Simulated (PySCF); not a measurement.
# Ways to converge the SCF of LiI

Aim: find out which solver settings change the answer for LiI.

Computed with PySCF 2.14.0. Level: method and basis as typed in the scripts.

5 further runs of the same task are left out: 1 for a known fault of the program, 4 that didn't finish.

## 1. The system as given

LiI: 2 atoms, charge 0, spin multiplicity 1.

Bond lengths: Li1–I2 2.413 Å.

## 2. Base script

input.py reads:

```python
from pyscf import gto, scf

mol = gto.M(
    atom='Li 0 0 0; I 0 0 2.413',
    basis='lanl2dz',
    ecp={'I': 'lanl2dz'},
    charge=0,
    spin=0,
    symmetry=True,
    verbose=4,
)
mf = scf.RHF(mol)
mf.kernel()
mf.mulliken_pop()
mf.dip_moment()
print('orbital energies (hartree):', mf.mo_energy[..., max(0, mol.nelec[1]-3):mol.nelec[0]+3].round(4))
```

Command:

```sh
$ OMP_NUM_THREADS=1 python input.py
```

The log of this run is left out.

It gives: E(SCF) = -18.686379 Eh, 8 cycles, μ = 8.15 D.

The bond length is a typed value, not an optimised one.

## 3. Point-group symmetry off

Variant 1 changes point-group symmetry: on → off.

Edit input.py of step 2 so:

```diff
@@ -8,3 +8,2 @@
     spin=0,
-    symmetry=True,
     verbose=4,
```

Command:

```sh
$ OMP_NUM_THREADS=1 python input.py
```

What it wrote (excerpt; [...] marks lines left out):

```text
[lines on the frontier levels of each cycle are left out]
PySCF version 2.14.0

[INPUT] verbose = 4
[INPUT] num. atoms = 2
[INPUT] num. electrons = 10
[INPUT] charge = 0
[INPUT] spin (= nelec alpha-beta = 2S) = 0
[INPUT] symmetry False subgroup None
[INPUT] Mole.unit = angstrom
[INPUT] Symbol           X                Y                Z      unit          X                Y                Z       unit  Magmom
[INPUT]  1 Li     0.000000000000   0.000000000000   0.000000000000 AA    0.000000000000   0.000000000000   0.000000000000 Bohr   0.0
[INPUT]  2 I      0.000000000000   0.000000000000   2.413000000000 AA    0.000000000000   0.000000000000   4.559909138575 Bohr   0.0

nuclear repulsion = 4.60535492305015
number of shells = 9
number of NR pGTOs = 34
number of NR cGTOs = 17
basis = lanl2dz
ecp = {'I': 'lanl2dz'}

******** <class 'pyscf.scf.hf.RHF'> ********
method = RHF
initial guess = minao
damping factor = 0
level_shift factor = 0
DIIS = <class 'pyscf.scf.diis.CDIIS'>
diis_start_cycle = 1
diis_space = 8
diis_damp = 0
SCF conv_tol = 1e-09
SCF conv_tol_grad = None
SCF max_cycles = 50
direct_scf = True
direct_scf_tol = 1e-13
Set gradient conv threshold to 3.16228e-05
Initial guess from minao.
init E= -15.1487340272501
cycle= 1 E= -18.6722411299948  delta_E= -3.52  |g|= 0.309  |ddm|= 3.23
cycle= 2 E= -18.6847886289692  delta_E= -0.0125  |g|= 0.0289  |ddm|= 0.257
cycle= 3 E= -18.6861044365354  delta_E= -0.00132  |g|= 0.0109  |ddm|= 0.0743
cycle= 4 E= -18.686374999  delta_E= -0.000271  |g|= 0.0017  |ddm|= 0.0467
cycle= 5 E= -18.6863784539362  delta_E= -3.45e-06  |g|= 0.000531  |ddm|= 0.00503
cycle= 6 E= -18.686378917076  delta_E= -4.63e-07  |g|= 6.62e-05  |ddm|= 0.00269
cycle= 7 E= -18.6863789233557  delta_E= -6.28e-09  |g|= 1.59e-05  |ddm|= 0.00026
cycle= 8 E= -18.6863789235253  delta_E= -1.7e-10  |g|= 2.15e-06  |ddm|= 4.64e-05
Extra cycle  E= -18.6863789235286  delta_E= -3.29e-12  |g|= 4.69e-07  |ddm|= 5.67e-06
converged SCF energy = -18.6863789235286
 ** Mulliken pop  **
pop of  0 Li 1s           1.99948
pop of  0 Li 2s           0.22712
pop of  0 Li 3s          -0.01385
pop of  0 Li 2px          0.07573
pop of  0 Li 2py          0.07573
pop of  0 Li 2pz          0.18952
pop of  0 Li 3px          0.00951
pop of  0 Li 3py          0.00951
pop of  0 Li 3pz          0.00586
pop of  1 I 5s            0.71167
pop of  1 I 6s            1.21168
pop of  1 I 5px           0.92889
pop of  1 I 5py           0.92889
pop of  1 I 5pz           0.91719
pop of  1 I 6px           0.98587
pop of  1 I 6py           0.98587
pop of  1 I 6pz           0.75132
 ** Mulliken atomic charges  **
charge of    0Li =      0.42138
charge of    1I =     -0.42138
Dipole moment(X, Y, Z, Debye):  0.00000,  0.00000, -8.14533
orbital energies (hartree): [-0.3476 -0.3189 -0.3189 -0.0161  0.0404  0.0404]
```

It took 0.66 s on 1 thread of Intel Xeon Platinum 8488C, shared host; peak memory 0.13 GiB.

This run: E(SCF) = -18.686379 Eh (no change), 8 cycles, μ = 8.15 D.

## 4. DIIS space 2

Variant 2 changes DIIS space: default → 2.

Edit input.py of step 2 so:

```diff
@@ -12,2 +12,3 @@
 mf = scf.RHF(mol)
+mf.diis_space = 2
 mf.kernel()
```

Command:

```sh
$ OMP_NUM_THREADS=1 python input.py
```

What it wrote (excerpt; [...] marks lines left out):

```text
[lines on the frontier levels of each cycle are left out]
[... 7 set-up lines left out, the same as in an earlier log ...]
[INPUT] symmetry True subgroup None
[... 6 set-up lines left out, the same as in an earlier log ...]
point group symmetry = Coov
symmetry origin: [0.         0.         4.31562829]
symmetry axis x: [1. 0. 0.]
symmetry axis y: [0. 1. 0.]
symmetry axis z: [0. 0. 1.]
num. orbitals of irrep A1 = 9
num. orbitals of irrep E1x = 4
num. orbitals of irrep E1y = 4
[... 6 set-up lines left out, the same as in an earlier log ...]
******** <class 'pyscf.scf.hf_symm.SymAdaptedRHF'> ********
method = SymAdaptedRHF
[... 5 set-up lines left out, the same as in an earlier log ...]
diis_space = 2
[... 6 set-up lines left out, the same as in an earlier log ...]
Freeze 0 electrons in irreps []
    10 free electrons in irreps A1 E1x E1y
[... 2 set-up lines left out, the same as in an earlier log ...]
init E= -15.1487340272501
cycle= 1 E= -18.6722411299948  delta_E= -3.52  |g|= 0.309  |ddm|= 3.23
cycle= 2 E= -18.6847886289692  delta_E= -0.0125  |g|= 0.0289  |ddm|= 0.257
cycle= 3 E= -18.6861044365354  delta_E= -0.00132  |g|= 0.0109  |ddm|= 0.0743
cycle= 4 E= -18.6863665997744  delta_E= -0.000262  |g|= 0.00235  |ddm|= 0.0408
cycle= 5 E= -18.6863784489407  delta_E= -1.18e-05  |g|= 0.000518  |ddm|= 0.00907
cycle= 6 E= -18.6863788980766  delta_E= -4.49e-07  |g|= 0.00014  |ddm|= 0.0021
cycle= 7 E= -18.6863789210861  delta_E= -2.3e-08  |g|= 3.69e-05  |ddm|= 0.000557
cycle= 8 E= -18.6863789232736  delta_E= -2.19e-09  |g|= 1.16e-05  |ddm|= 0.000145
cycle= 9 E= -18.6863789234986  delta_E= -2.25e-10  |g|= 3.61e-06  |ddm|= 4.2e-05
Extra cycle  E= -18.6863789235224  delta_E= -2.38e-11  |g|= 1.66e-06  |ddm|= 8.98e-06
converged SCF energy = -18.6863789235224
 ** Mulliken pop  **
pop of  0 Li 1s           1.99948
pop of  0 Li 2s           0.22712
pop of  0 Li 3s          -0.01385
pop of  0 Li 2px          0.07573
pop of  0 Li 2py          0.07573
pop of  0 Li 2pz          0.18952
pop of  0 Li 3px          0.00951
pop of  0 Li 3py          0.00951
pop of  0 Li 3pz          0.00586
pop of  1 I 5s            0.71167
pop of  1 I 6s            1.21168
pop of  1 I 5px           0.92889
pop of  1 I 5py           0.92889
pop of  1 I 5pz           0.91719
pop of  1 I 6px           0.98587
pop of  1 I 6py           0.98587
pop of  1 I 6pz           0.75132
 ** Mulliken atomic charges  **
charge of    0Li =      0.42138
charge of    1I =     -0.42138
Dipole moment(X, Y, Z, Debye):  0.00000,  0.00000, -8.14535
orbital energies (hartree): [-0.3476 -0.3189 -0.3189 -0.0161  0.0404  0.0404]
```

Run time: 0.57 s. Hardware: 1 thread of Intel Xeon Platinum 8488C, shared host.

Outcome: E(SCF) = -18.686379 Eh (no change), 9 cycles, μ = 8.15 D.

## 5. Damping 0.8

Variant 3 changes damping: none → 0.8.

Edit input.py of step 2 so:

```diff
@@ -12,2 +12,4 @@
 mf = scf.RHF(mol)
+mf.damp = 0.8
+mf.diis_start_cycle = 8
 mf.kernel()
```

Command:

```sh
$ OMP_NUM_THREADS=1 python input.py
```

What it wrote (excerpt; [...] marks lines left out):

```text
[lines on the frontier levels of each cycle are left out]
[... 31 set-up lines left out, the same as in an earlier log ...]
damping factor = 0.8
[... 2 set-up lines left out, the same as in an earlier log ...]
diis_start_cycle = 8
[... 11 set-up lines left out, the same as in an earlier log ...]
init E= -15.1487340272501
cycle= 1 E= -18.6722411299948  delta_E= -3.52  |g|= 0.309  |ddm|= 3.23
cycle= 2 E= -18.6769461265695  delta_E= -0.0047  |g|= 0.25  |ddm|= 0.0697
cycle= 3 E= -18.6799197406404  delta_E= -0.00297  |g|= 0.203  |ddm|= 0.052
cycle= 4 E= -18.6818707036288  delta_E= -0.00195  |g|= 0.164  |ddm|= 0.0403
cycle= 5 E= -18.6831825977866  delta_E= -0.00131  |g|= 0.133  |ddm|= 0.032
cycle= 6 E= -18.6840816654871  delta_E= -0.000899  |g|= 0.108  |ddm|= 0.0258
cycle= 7 E= -18.6847077435263  delta_E= -0.000626  |g|= 0.0876  |ddm|= 0.0211
cycle= 8 E= -18.6861390698285  delta_E= -0.00143  |g|= 0.0107  |ddm|= 0.0809
cycle= 9 E= -18.6863307127385  delta_E= -0.000192  |g|= 0.00453  |ddm|= 0.0257
cycle= 10 E= -18.6863778040315  delta_E= -4.71e-05  |g|= 0.000736  |ddm|= 0.018
cycle= 11 E= -18.6863788710545  delta_E= -1.07e-06  |g|= 0.000175  |ddm|= 0.00279
cycle= 12 E= -18.6863789211815  delta_E= -5.01e-08  |g|= 4.01e-05  |ddm|= 0.000717
cycle= 13 E= -18.6863789234983  delta_E= -2.32e-09  |g|= 4.65e-06  |ddm|= 0.000189
cycle= 14 E= -18.6863789235286  delta_E= -3.03e-11  |g|= 3.56e-07  |ddm|= 2.33e-05
Extra cycle  E= -18.6863789235288  delta_E= -1.24e-13  |g|= 1.02e-07  |ddm|= 1.23e-06
converged SCF energy = -18.6863789235288
 ** Mulliken pop  **
pop of  0 Li 1s           1.99948
pop of  0 Li 2s           0.22712
pop of  0 Li 3s          -0.01385
pop of  0 Li 2px          0.07573
pop of  0 Li 2py          0.07573
pop of  0 Li 2pz          0.18952
pop of  0 Li 3px          0.00951
pop of  0 Li 3py          0.00951
pop of  0 Li 3pz          0.00586
pop of  1 I 5s            0.71167
pop of  1 I 6s            1.21168
pop of  1 I 5px           0.92889
pop of  1 I 5py           0.92889
pop of  1 I 5pz           0.91719
pop of  1 I 6px           0.98587
pop of  1 I 6py           0.98587
pop of  1 I 6pz           0.75132
 ** Mulliken atomic charges  **
charge of    0Li =      0.42138
charge of    1I =     -0.42138
Dipole moment(X, Y, Z, Debye):  0.00000,  0.00000, -8.14533
orbital energies (hartree): [-0.3476 -0.3189 -0.3189 -0.0161  0.0404  0.0404]
```

Wall time 0.58 s (1 thread of Intel Xeon Platinum 8488C, shared host).

This run: E(SCF) = -18.686379 Eh (no change), 14 cycles, μ = 8.15 D.

The script also starts DIIS later, which adds to the count of cycles.

## 6. Damping 0.2

Variant 4 changes damping: none → 0.2.

Edit input.py of step 2 so:

```diff
@@ -12,2 +12,4 @@
 mf = scf.RHF(mol)
+mf.damp = 0.2
+mf.diis_start_cycle = 8
 mf.kernel()
```

Command:

```sh
$ OMP_NUM_THREADS=1 python input.py
```

What it wrote (excerpt; [...] marks lines left out):

```text
[lines on the frontier levels of each cycle are left out]
[... 31 set-up lines left out, the same as in an earlier log ...]
damping factor = 0.2
[... 14 set-up lines left out, the same as in an earlier log ...]
init E= -15.1487340272501
cycle= 1 E= -18.6722411299948  delta_E= -3.52  |g|= 0.309  |ddm|= 3.23
cycle= 2 E= -18.6839549158412  delta_E= -0.0117  |g|= 0.0767  |ddm|= 0.218
cycle= 3 E= -18.6857393965436  delta_E= -0.00178  |g|= 0.0234  |ddm|= 0.0768
cycle= 4 E= -18.6861856864013  delta_E= -0.000446  |g|= 0.0099  |ddm|= 0.0356
cycle= 5 E= -18.6863179141338  delta_E= -0.000132  |g|= 0.00515  |ddm|= 0.0185
cycle= 6 E= -18.6863592865925  delta_E= -4.14e-05  |g|= 0.00287  |ddm|= 0.0101
cycle= 7 E= -18.6863725317826  delta_E= -1.32e-05  |g|= 0.00163  |ddm|= 0.00569
cycle= 8 E= -18.6863775344045  delta_E= -5e-06  |g|= 0.000761  |ddm|= 0.00405
cycle= 9 E= -18.6863786179773  delta_E= -1.08e-06  |g|= 0.000358  |ddm|= 0.0019
cycle= 10 E= -18.6863789231453  delta_E= -3.05e-07  |g|= 1.6e-05  |ddm|= 0.00169
cycle= 11 E= -18.6863789235276  delta_E= -3.82e-10  |g|= 9.69e-07  |ddm|= 8.25e-05
Extra cycle  E= -18.6863789235287  delta_E= -1.04e-12  |g|= 3.05e-07  |ddm|= 3.21e-06
converged SCF energy = -18.6863789235287
 ** Mulliken pop  **
pop of  0 Li 1s           1.99948
pop of  0 Li 2s           0.22712
pop of  0 Li 3s          -0.01385
pop of  0 Li 2px          0.07573
pop of  0 Li 2py          0.07573
pop of  0 Li 2pz          0.18952
pop of  0 Li 3px          0.00951
pop of  0 Li 3py          0.00951
pop of  0 Li 3pz          0.00586
pop of  1 I 5s            0.71167
pop of  1 I 6s            1.21168
pop of  1 I 5px           0.92889
pop of  1 I 5py           0.92889
pop of  1 I 5pz           0.91719
pop of  1 I 6px           0.98587
pop of  1 I 6py           0.98587
pop of  1 I 6pz           0.75132
 ** Mulliken atomic charges  **
charge of    0Li =      0.42138
charge of    1I =     -0.42138
Dipole moment(X, Y, Z, Debye):  0.00000,  0.00000, -8.14533
orbital energies (hartree): [-0.3476 -0.3189 -0.3189 -0.0161  0.0404  0.0404]
```

Wall time 0.59 s (1 thread of Intel Xeon Platinum 8488C, shared host).

Outcome: E(SCF) = -18.686379 Eh (no change), 11 cycles, μ = 8.15 D.

The script also starts DIIS later, which adds to the count of cycles.

## 7. Smearing width 0.005 hartree

Variant 5 changes smearing width: none → 0.005 hartree.

Edit input.py of step 2 so:

```diff
@@ -12,2 +12,3 @@
 mf = scf.RHF(mol)
+mf = scf.addons.smearing_(mf, sigma=0.005, method='fermi')
 mf.kernel()
```

Command:

```sh
$ OMP_NUM_THREADS=1 python input.py
```

What it wrote:

```text
[... 28 set-up lines left out, the same as in an earlier log ...]
******** <class 'pyscf.scf.smearing.SmearingSymAdaptedRHF'> ********
method = SmearingSymAdaptedRHF
[... 16 set-up lines left out, the same as in an earlier log ...]
init E= -15.1487340272501
    sigma = 0.005  Optimized mu = -0.0887717897071  entropy = 0.000589905830818
    Total E(T) = -18.6722340678112  Free energy = -18.6722370173403  E0 = -18.6722355425757
cycle= 1 E= -18.6722340678112  delta_E= -3.52  |g|= 0.165  |ddm|= 3.23
    sigma = 0.005  Optimized mu = -0.16704965224  entropy = 1.45745186185e-11
    Total E(T) = -18.6847887144144  Free energy = -18.6847887144145  E0 = -18.6847887144145
cycle= 2 E= -18.6847887144144  delta_E= -0.0126  |g|= 0.0151  |ddm|= 0.257
    sigma = 0.005  Optimized mu = -0.166971222739  entropy = 8.7302236828e-12
    Total E(T) = -18.6861044565188  Free energy = -18.6861044565189  E0 = -18.6861044565188
cycle= 3 E= -18.6861044565188  delta_E= -0.00132  |g|= 0.00567  |ddm|= 0.0743
    sigma = 0.005  Optimized mu = -0.16518343741  entropy = 1.35626980298e-11
    Total E(T) = -18.6863750036432  Free energy = -18.6863750036432  E0 = -18.6863750036432
cycle= 4 E= -18.6863750036432  delta_E= -0.000271  |g|= 0.000972  |ddm|= 0.0467
    sigma = 0.005  Optimized mu = -0.165723234467  entropy = 1.23071667483e-11
    Total E(T) = -18.6863784542429  Free energy = -18.686378454243  E0 = -18.6863784542429
cycle= 5 E= -18.6863784542429  delta_E= -3.45e-06  |g|= 0.000285  |ddm|= 0.00503
    sigma = 0.005  Optimized mu = -0.165745627176  entropy = 1.25256787465e-11
    Total E(T) = -18.6863789170759  Free energy = -18.6863789170759  E0 = -18.6863789170759
cycle= 6 E= -18.6863789170759  delta_E= -4.63e-07  |g|= 3.54e-05  |ddm|= 0.00269
    sigma = 0.005  Optimized mu = -0.165736480955  entropy = 1.25208708583e-11
    Total E(T) = -18.6863789233558  Free energy = -18.6863789233558  E0 = -18.6863789233558
cycle= 7 E= -18.6863789233558  delta_E= -6.28e-09  |g|= 1.03e-05  |ddm|= 0.00026
    sigma = 0.005  Optimized mu = -0.165737948808  entropy = 1.25195052422e-11
    Total E(T) = -18.6863789235252  Free energy = -18.6863789235253  E0 = -18.6863789235253
cycle= 8 E= -18.6863789235252  delta_E= -1.69e-10  |g|= 1.43e-06  |ddm|= 4.64e-05
    sigma = 0.005  Optimized mu = -0.165737562237  entropy = 1.2519950283e-11
    Total E(T) = -18.6863789235285  Free energy = -18.6863789235286  E0 = -18.6863789235285
Extra cycle  E= -18.6863789235285  delta_E= -3.28e-12  |g|= 3.16e-07  |ddm|= 5.67e-06
converged SCF energy = -18.6863789235285
 ** Mulliken pop  **
pop of  0 Li 1s           1.99948
pop of  0 Li 2s           0.22712
pop of  0 Li 3s          -0.01385
pop of  0 Li 2px          0.07573
pop of  0 Li 2py          0.07573
pop of  0 Li 2pz          0.18952
pop of  0 Li 3px          0.00951
pop of  0 Li 3py          0.00951
pop of  0 Li 3pz          0.00586
pop of  1 I 5s            0.71167
pop of  1 I 6s            1.21168
pop of  1 I 5px           0.92889
pop of  1 I 5py           0.92889
pop of  1 I 5pz           0.91719
pop of  1 I 6px           0.98587
pop of  1 I 6py           0.98587
pop of  1 I 6pz           0.75132
 ** Mulliken atomic charges  **
charge of    0Li =      0.42138
charge of    1I =     -0.42138
Dipole moment(X, Y, Z, Debye):  0.00000,  0.00000, -8.14533
orbital energies (hartree): [-0.3476 -0.3189 -0.3189 -0.0161  0.0404  0.0404]
```

Wall time 0.78 s (1 thread of Intel Xeon Platinum 8488C, shared host).

This run: E(SCF) = -18.686379 Eh (no change), 8 cycles, μ = 8.15 D.

The energy is that at the smeared occupations, without the entropy term.

## 8. Level shift 0.1 hartree

Variant 6 changes level shift: none → 0.1 hartree.

Edit input.py of step 2 so:

```diff
@@ -12,2 +12,3 @@
 mf = scf.RHF(mol)
+mf.level_shift = 0.1
 mf.kernel()
```

Command:

```sh
$ OMP_NUM_THREADS=1 python input.py
```

What it wrote (excerpt; [...] marks lines left out):

```text
[lines on the frontier levels of each cycle are left out]
[... 32 set-up lines left out, the same as in an earlier log ...]
level_shift factor = 0.1
[... 13 set-up lines left out, the same as in an earlier log ...]
init E= -15.1487340272501
cycle= 1 E= -18.652909862086  delta_E= -3.5  |g|= 0.406  |ddm|=  3.1
cycle= 2 E= -18.6829216885638  delta_E= -0.03  |g|= 0.0415  |ddm|= 0.394
cycle= 3 E= -18.6853097162939  delta_E= -0.00239  |g|= 0.0207  |ddm|= 0.0859
cycle= 4 E= -18.6862562844381  delta_E= -0.000947  |g|= 0.00697  |ddm|= 0.0669
cycle= 5 E= -18.6863678870976  delta_E= -0.000112  |g|= 0.00214  |ddm|= 0.0231
cycle= 6 E= -18.6863783641555  delta_E= -1.05e-05  |g|= 0.000473  |ddm|= 0.00807
cycle= 7 E= -18.6863788884103  delta_E= -5.24e-07  |g|= 0.000126  |ddm|= 0.00176
cycle= 8 E= -18.6863789215464  delta_E= -3.31e-08  |g|= 2.93e-05  |ddm|= 0.000466
cycle= 9 E= -18.6863789234094  delta_E= -1.86e-09  |g|= 7.31e-06  |ddm|= 0.000112
cycle= 10 E= -18.6863789235214  delta_E= -1.12e-10  |g|= 1.86e-06  |ddm|= 2.78e-05
Extra cycle  E= -18.6863789235277  delta_E= -6.34e-12  |g|= 6.7e-07  |ddm|= 6.35e-06
converged SCF energy = -18.6863789235277
 ** Mulliken pop  **
pop of  0 Li 1s           1.99948
pop of  0 Li 2s           0.22713
pop of  0 Li 3s          -0.01385
pop of  0 Li 2px          0.07573
pop of  0 Li 2py          0.07573
pop of  0 Li 2pz          0.18952
pop of  0 Li 3px          0.00951
pop of  0 Li 3py          0.00951
pop of  0 Li 3pz          0.00586
pop of  1 I 5s            0.71167
pop of  1 I 6s            1.21168
pop of  1 I 5px           0.92889
pop of  1 I 5py           0.92889
pop of  1 I 5pz           0.91719
pop of  1 I 6px           0.98587
pop of  1 I 6py           0.98587
pop of  1 I 6pz           0.75132
 ** Mulliken atomic charges  **
charge of    0Li =      0.42138
charge of    1I =     -0.42138
Dipole moment(X, Y, Z, Debye):  0.00000,  0.00000, -8.14532
orbital energies (hartree): [-0.3476 -0.3189 -0.3189 -0.0161  0.0404  0.0404]
```

Run time: 0.6 s. Hardware: 1 thread of Intel Xeon Platinum 8488C, shared host.

Outcome: E(SCF) = -18.686379 Eh (no change), 10 cycles, μ = 8.15 D.

## 9. Comparison

```
                         run  E(SCF) (hartree)  from base (eV)  cycles  gap (eV)  SCF dipole (D)
                        base        -18.686379               0       8      8.24            8.15
    point-group symmetry off        -18.686379          0.0000       8      8.24            8.15
                DIIS space 2        -18.686379          0.0000       9      8.24            8.15
                 damping 0.8        -18.686379          0.0000      14      8.24            8.15
                 damping 0.2        -18.686379          0.0000      11      8.24            8.15
smearing width 0.005 hartree        -18.686379          0.0000       8       n/a            8.15
     level shift 0.1 hartree        -18.686379          0.0000      10      8.24            8.15
```

Wall time on 1 thread of Intel Xeon Platinum 8488C, shared host, start-up included: base 0.69 s; point-group symmetry off 0.66 s; DIIS space 2 0.57 s; damping 0.8 0.58 s; damping 0.2 0.59 s; smearing width 0.005 hartree 0.78 s; level shift 0.1 hartree 0.6 s.

Distance from each run's final energy (log10 hartree) by cycle:

```
                         run  cycle 1  cycle 2  cycle 3  cycle 5  cycle 8  cycle 12
                        base     -1.8     -2.8     -3.6     -6.3    < -11      done
    point-group symmetry off     -1.8     -2.8     -3.6     -6.3    < -11      done
                DIIS space 2     -1.8     -2.8     -3.6     -6.3     -9.6      done
                 damping 0.8     -1.8     -2.0     -2.2     -2.5     -3.6      -8.6
                 damping 0.2     -1.8     -2.6     -3.2     -4.2     -5.9      done
smearing width 0.005 hartree     -1.8     -2.8     -3.6     -6.3    < -11      done
     level shift 0.1 hartree     -1.5     -2.5     -3.0     -5.0     -8.7      done
```

The SCF energy stays the same, to the digits that matter, with point-group symmetry off or DIIS space 2 or damping 0.8 or damping 0.2 or smearing width 0.005 hartree or level shift 0.1 hartree. The base needs 8 cycles and the run with damping 0.8 needs 14.
